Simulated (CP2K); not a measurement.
# PM3 run of SiCNClF (SMILES N#C[Si](F)Cl)

What is the energy difference between two shapes of SiCNClF at PM3? 

The calculation is run with CP2K 2026.2.

5 further runs of the same task are left out: 5 set aside as unsound or not needed.

**1. The structure to begin with**

SiCNClF has 5 atoms, charge 0, and is taken as a doublet. SMILES: `N#C[Si](F)Cl`. The coordinates come from a GFN2-xTB relaxation.

Bond lengths: N1–C2 1.149 Å, C2–Si3 1.843 Å, Si3–F4 1.614 Å, Si3–Cl5 1.997 Å. Angles: N1–C2–Si3 169.7°, C2–Si3–F4 106.4°, C2–Si3–Cl5 118.1°, F4–Si3–Cl5 107.8°.

**2. Energy and gradient at PM3**

The input, molecule.xyz:

```xyz
5

N      1.381110    -1.165800     1.488250
C      0.709850    -0.626770     0.727120
Si    -0.138780     0.148460    -0.714030
F     -1.619500    -0.491490    -0.767510
Cl    -0.332690     2.135600    -0.733820
```

The input, qs.inp:

```
&GLOBAL
  PROJECT qs
  RUN_TYPE ENERGY_FORCE
  PRINT_LEVEL MEDIUM
&END

&FORCE_EVAL
  METHOD QS
  &DFT
    MULTIPLICITY 2
    UKS T
    &QS
      METHOD PM3
      EPS_DEFAULT 1.0E-10
      &SE
        &COULOMB
          CUTOFF [angstrom] 50
          RC_RANGE [angstrom] 0
        &END
        &EXCHANGE
          CUTOFF [angstrom] 50
          RC_RANGE [angstrom] 0
        &END
      &END
    &END
    &POISSON
      PERIODIC NONE
      POISSON_SOLVER ANALYTIC
    &END
    ! self-consistent field
    &SCF
      SCF_GUESS ATOMIC
      EPS_SCF 1.0E-07
      MAX_SCF 100
      &DIAGONALIZATION
        ALGORITHM STANDARD
      &END
      &MIXING
        METHOD DIRECT_P_MIXING
        ALPHA 0.4
      &END
    &END
    ! extra output
    &PRINT
      &MOMENTS
        PERIODIC F
        REFERENCE COM
        MAX_MOMENT 1
      &END
      &MO ON
        ENERGIES T
        OCCUPATION_NUMBERS T
        NDIGITS 6
        &EACH
          QS_SCF 0
        &END
        ADD_LAST NUMERIC
      &END
      &HIRSHFELD OFF
      &END
    &END
  &END
  &SUBSYS
    &CELL
      ABC 11 11.3 10.3
      PERIODIC NONE
    &END
    &TOPOLOGY
      COORD_FILE_NAME molecule.xyz
      COORD_FILE_FORMAT XYZ
      &CENTER_COORDINATES
      &END
    &END
  &END
  &PRINT
    &FORCES ON
    &END
  &END
&END
```

Run with:

```bash
$ OMP_NUM_THREADS=1 cp2k.psmp -i qs.inp -o qs.out
```

Standard output:

```text
CP2K| version string:                                       CP2K version 2026.2
[...]
 GLOBAL| Method name                                                        CP2K
[...]
 GLOBAL| Run type                                                   ENERGY_FORCE
[...]
                             - Atoms:                                          5
[...]
                             - Spherical basis functions:                     20
[...]
 Number of electrons:                                                         14
[...]
     1 P_Mix/Diag. 0.40E+00    0.0     0.38421473       -36.6325213031 -3.66E+01
[...]
    31 DIIS/Diag.  0.11E-06    0.0     0.00000009       -40.8728733348 -2.13E-13
  *** SCF run converged in    31 steps ***
  Core-core repulsion energy [eV]:                           1369.74376788510563
  Core Hamiltonian energy [eV]:                             -1813.30103633709882
  Two-electron integral energy [eV]:                        -1337.30035436282537
  Electronic energy [eV]:                                   -2481.95121351851139
  Total energy [eV]:                                        -1112.20744563340577
  Atomic reference energy [eV]:                              1108.43116610974084
  Heat of formation [kcal/mol]:                               -87.08308148167498
[...]
 SE_DIPOLE| Moment [Debye]          0.55810862      -0.28324465       1.99938097
 SE_DIPOLE| Derivative [a.u.]       0.00000000       0.00000000       0.00000000
 ENERGY| Total FORCE_EVAL ( QS ) energy [hartree]            -40.872873334791272
 FORCES| Atomic forces [hartree/bohr]
 FORCES|   Atom     x               y               z               |f|
 FORCES|      1  1.42202663E-02 -1.33300681E-02  2.19456888E-02   2.93516600E-02
 FORCES|      2 -2.07435642E-02  2.73401820E-02 -4.33374524E-02   5.52803382E-02
 FORCES|      3 -2.00321751E-02 -2.74673756E-02  2.24363334E-02   4.07324664E-02
 FORCES|      4  2.48295011E-02  1.19675330E-02 -2.54913753E-03   2.76807528E-02
 FORCES|      5  1.72597197E-03  1.48972873E-03  1.50456784E-03   2.73166530E-03
 FORCES| Sum    -7.21644966E-16 -7.21644966E-16  1.66533454E-16
 FORCES| Total atomic force                                       1.03405817E-15
[...]
```

Run time: 0.9 s. Hardware: 1 thread of Intel Xeon 6975P-C (Granite Rapids), shared host; peak memory 0.19 GiB.

**3. The distorted shape**

The input, molecule.xyz:

```xyz
5

N      1.410525    -1.148245     1.516119
C      0.728833    -0.630776     0.734684
Si    -0.111668     0.152770    -0.720224
F     -1.606068    -0.470521    -0.786549
Cl    -0.323466     2.158725    -0.734818
```

The input, gas.inp:

```
&GLOBAL
  PROJECT_NAME gas
  RUN_TYPE ENERGY_FORCE
  PRINT_LEVEL MEDIUM
&END GLOBAL

&FORCE_EVAL
  METHOD QS
  &DFT
    CHARGE 0
    MULTIPLICITY 2
    UKS T
    &QS
      METHOD PM3
      EPS_DEFAULT 1.0E-10
      &SE
        &COULOMB
          CUTOFF [angstrom] 50
          RC_RANGE [angstrom] 0
        &END COULOMB
        &EXCHANGE
          CUTOFF [angstrom] 50
          RC_RANGE [angstrom] 0
        &END EXCHANGE
      &END SE
    &END QS
    &POISSON
      PERIODIC NONE
      POISSON_SOLVER ANALYTIC
    &END POISSON
    &SCF
      SCF_GUESS ATOMIC
      EPS_SCF 1.0E-07
      MAX_SCF 100
      &DIAGONALIZATION
        ALGORITHM STANDARD
      &END DIAGONALIZATION
      &MIXING
        METHOD DIRECT_P_MIXING
        ALPHA 0.4
      &END MIXING
    &END SCF
    &PRINT
      &MOMENTS
        PERIODIC F
        REFERENCE COM
        MAX_MOMENT 1
      &END MOMENTS
      &MO ON
        ENERGIES T
        OCCUPATION_NUMBERS T
        NDIGITS 6
        &EACH
          QS_SCF 0
        &END EACH
        ADD_LAST NUMERIC
      &END MO
      &HIRSHFELD OFF
      &END HIRSHFELD
    &END PRINT
  &END DFT
  &SUBSYS
    ! vacuum box
    &CELL
      ABC [angstrom] 11 11.3 10.3
      PERIODIC NONE
    &END CELL
    &TOPOLOGY
      COORD_FILE_NAME molecule.xyz
      COORD_FILE_FORMAT XYZ
      &CENTER_COORDINATES
      &END CENTER_COORDINATES
    &END TOPOLOGY
  &END SUBSYS
  &PRINT
    &FORCES ON
    &END FORCES
  &END PRINT
&END FORCE_EVAL
```

Run with:

```bash
$ OMP_NUM_THREADS=1 cp2k.psmp gas.inp > gas.out
```

Standard output:

```text
CP2K| version string:                                       CP2K version 2026.2
[...]
 GLOBAL| Method name                                                        CP2K
[...]
 GLOBAL| Run type                                                   ENERGY_FORCE
[...]
                             - Atoms:                                          5
[...]
                             - Spherical basis functions:                     20
[...]
 Number of electrons:                                                         14
[...]
     1 P_Mix/Diag. 0.40E+00    0.0     0.38624088       -36.6583082585 -3.67E+01
[...]
    38 DIIS/Diag.  0.11E-06    0.0     0.00000009       -40.8721647335 -1.63E-13
  *** SCF run converged in    38 steps ***
  Core-core repulsion energy [eV]:                           1363.11615982836952
  Core Hamiltonian energy [eV]:                             -1812.79578442606180
  Two-electron integral energy [eV]:                        -1325.01707802708302
  Electronic energy [eV]:                                   -2475.30432343960319
  Total energy [eV]:                                        -1112.18816361123368
  Atomic reference energy [eV]:                              1108.43116610974084
  Heat of formation [kcal/mol]:                               -86.63842745184903
[...]
 SE_DIPOLE| Moment [Debye]          0.50729670      -0.20414469       2.05142453
 SE_DIPOLE| Derivative [a.u.]       0.00000000       0.00000000       0.00000000
 ENERGY| Total FORCE_EVAL ( QS ) energy [hartree]            -40.872164733484034
 FORCES| Atomic forces [hartree/bohr]
 FORCES|   Atom     x               y               z               |f|
 FORCES|      1 -1.43840103E-03 -1.51002059E-03  4.06609061E-03   4.56971033E-03
 FORCES|      2 -6.53571910E-03  1.73312945E-02 -2.76923468E-02   3.33159941E-02
 FORCES|      3 -2.42499673E-02 -2.64565796E-02  2.37140705E-02   4.30159117E-02
 FORCES|      4  2.96283721E-02  1.26958172E-02 -1.82352862E-03   3.22854374E-02
 FORCES|      5  2.59571534E-03 -2.06051148E-03  1.73571427E-03   3.74114284E-03
 FORCES| Sum     2.22044605E-16 -4.44089210E-16 -2.77555756E-16
 FORCES| Total atomic force                                       5.68820034E-16
[...]
```

It took 0.92 s on 1 thread of Intel Xeon 6975P-C (Granite Rapids), shared host; peak memory 0.19 GiB.

**4. Summary of results**

At PM3:

| quantity | value |
| --- | --- |
| first shape: total energy | -40.87287 Eh |
| first shape: dipole moment | 2.10 D |
| first shape: HOMO energy (highest over α and β) | -8.63 eV |
| first shape: heat of formation at this unrelaxed shape | -87.1 kcal/mol |
| first shape: largest force on an atom | 2.843 eV/Å |
| distorted shape: total energy | -40.87216 Eh |
| distorted shape: dipole moment | 2.12 D |
| distorted shape: HOMO energy (highest over α and β) | -8.68 eV |
| distorted shape: heat of formation at this unrelaxed shape | -86.6 kcal/mol |
| distorted shape: largest force on an atom | 2.212 eV/Å |
| energy change with the atoms displaced | 0.019 eV |

What this shows: With the atoms displaced the energy rises by 0.02 eV (1.9 kJ/mol). The first shape isn't relaxed at this level, so the change isn't measured from a minimum. The largest force (first shape) is 2.84 eV/Å: the shape isn't a stationary point for this species at this level.
